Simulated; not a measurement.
Run this with the DFT code, driven from Python and show what comes out.

`c3h6os_bde.py`
```python
"""X-H bond energies of C3H6OS without relaxation."""

from dataclasses import dataclass

import dft


@dataclass(frozen=True)
class RunConfig:
    basis: str = "6-31G*"
    xc: str = "PBE0"


cfg = RunConfig()


def energy(molecule, charge=0, unpaired=0):
    calc = molecule.calculation().basis(gaussian=cfg.basis).functional(cfg.xc)
    if charge:
        calc = calc.charge(charge)
    if unpaired:
        calc = calc.spin("collinear", total=unpaired)
    report = calc.run().report
    if report["published_state_doubts"]:
        print("  doubts:", report["published_state_doubts"])
    return report["free_energy_ev"]

def without(molecule, index):
    rest = dft.Crystal.molecule()
    for i, site in enumerate(molecule.cartesian_sites):
        if i != index:
            rest = rest.atom(site.symbol, site.position_ang)
    return rest


def main() -> None:
    molecule = (
        dft.Crystal.molecule()
        .atom("C", (0.1059, 1.2829, 0.6813))
        .atom("C", (-0.1956, 0.0143, 0.8104))
        .atom("S", (-0.6846, -0.5781, 2.3623))
        .atom("O", (-0.048, -0.9269, -0.178))
        .atom("C", (0.2511, -0.5245, -1.4986))
        .atom("H", (-0.0243, 2.0259, 1.5097))
        .atom("H", (0.3755, 1.7769, -0.2681))
        .atom("H", (-0.744, -1.8487, 2.0149))
        .atom("H", (0.2571, -1.3818, -2.087))
        .atom("H", (-0.4757, 0.1955, -1.8624))
        .atom("H", (1.2482, -0.0924, -1.4639))
    )

    whole = energy(molecule, 0)
    hydrogen = energy(dft.Crystal.molecule().atom("H", (0, 0, 0)), 0, 1)
    print(f"E(molecule) = {whole:.5f} eV, E(H) = {hydrogen:.5f} eV")
    for index in [6, 7, 10]:
        radical = energy(without(molecule, index), 0, 1)
        print(f"H{index}: homolysis {23.060548 * (radical + hydrogen - whole):.1f} kcal/mol")
        anion = energy(without(molecule, index), -1)
        print(f"H{index}: loss of a proton {23.060548 * (anion - whole):.1f} kcal/mol")


if __name__ == "__main__":
    main()
```

Running `python c3h6os_bde.py` prints:
```text
E(molecule) = -16079.40091 eV, E(H) = -13.58146 eV
H6: homolysis 118.9 kcal/mol
H6: loss of a proton 420.9 kcal/mol
H7: homolysis 77.6 kcal/mol
H7: loss of a proton 353.5 kcal/mol
H10: homolysis 106.9 kcal/mol
H10: loss of a proton 430.7 kcal/mol
```

Notes:
- These settings explore the input space; basis and method may be short of convergence.
- The geometry is a force-field or estimated start, not a minimum of this method, and the basis set is short of its limit. All parts are taken at fixed geometry, without zero-point energy.
- Anions want diffuse functions, which this basis lacks.
- The whole script took 38 s on 1 thread of Arm Neoverse V1, with other jobs on the host, peak memory 0.3 GiB.
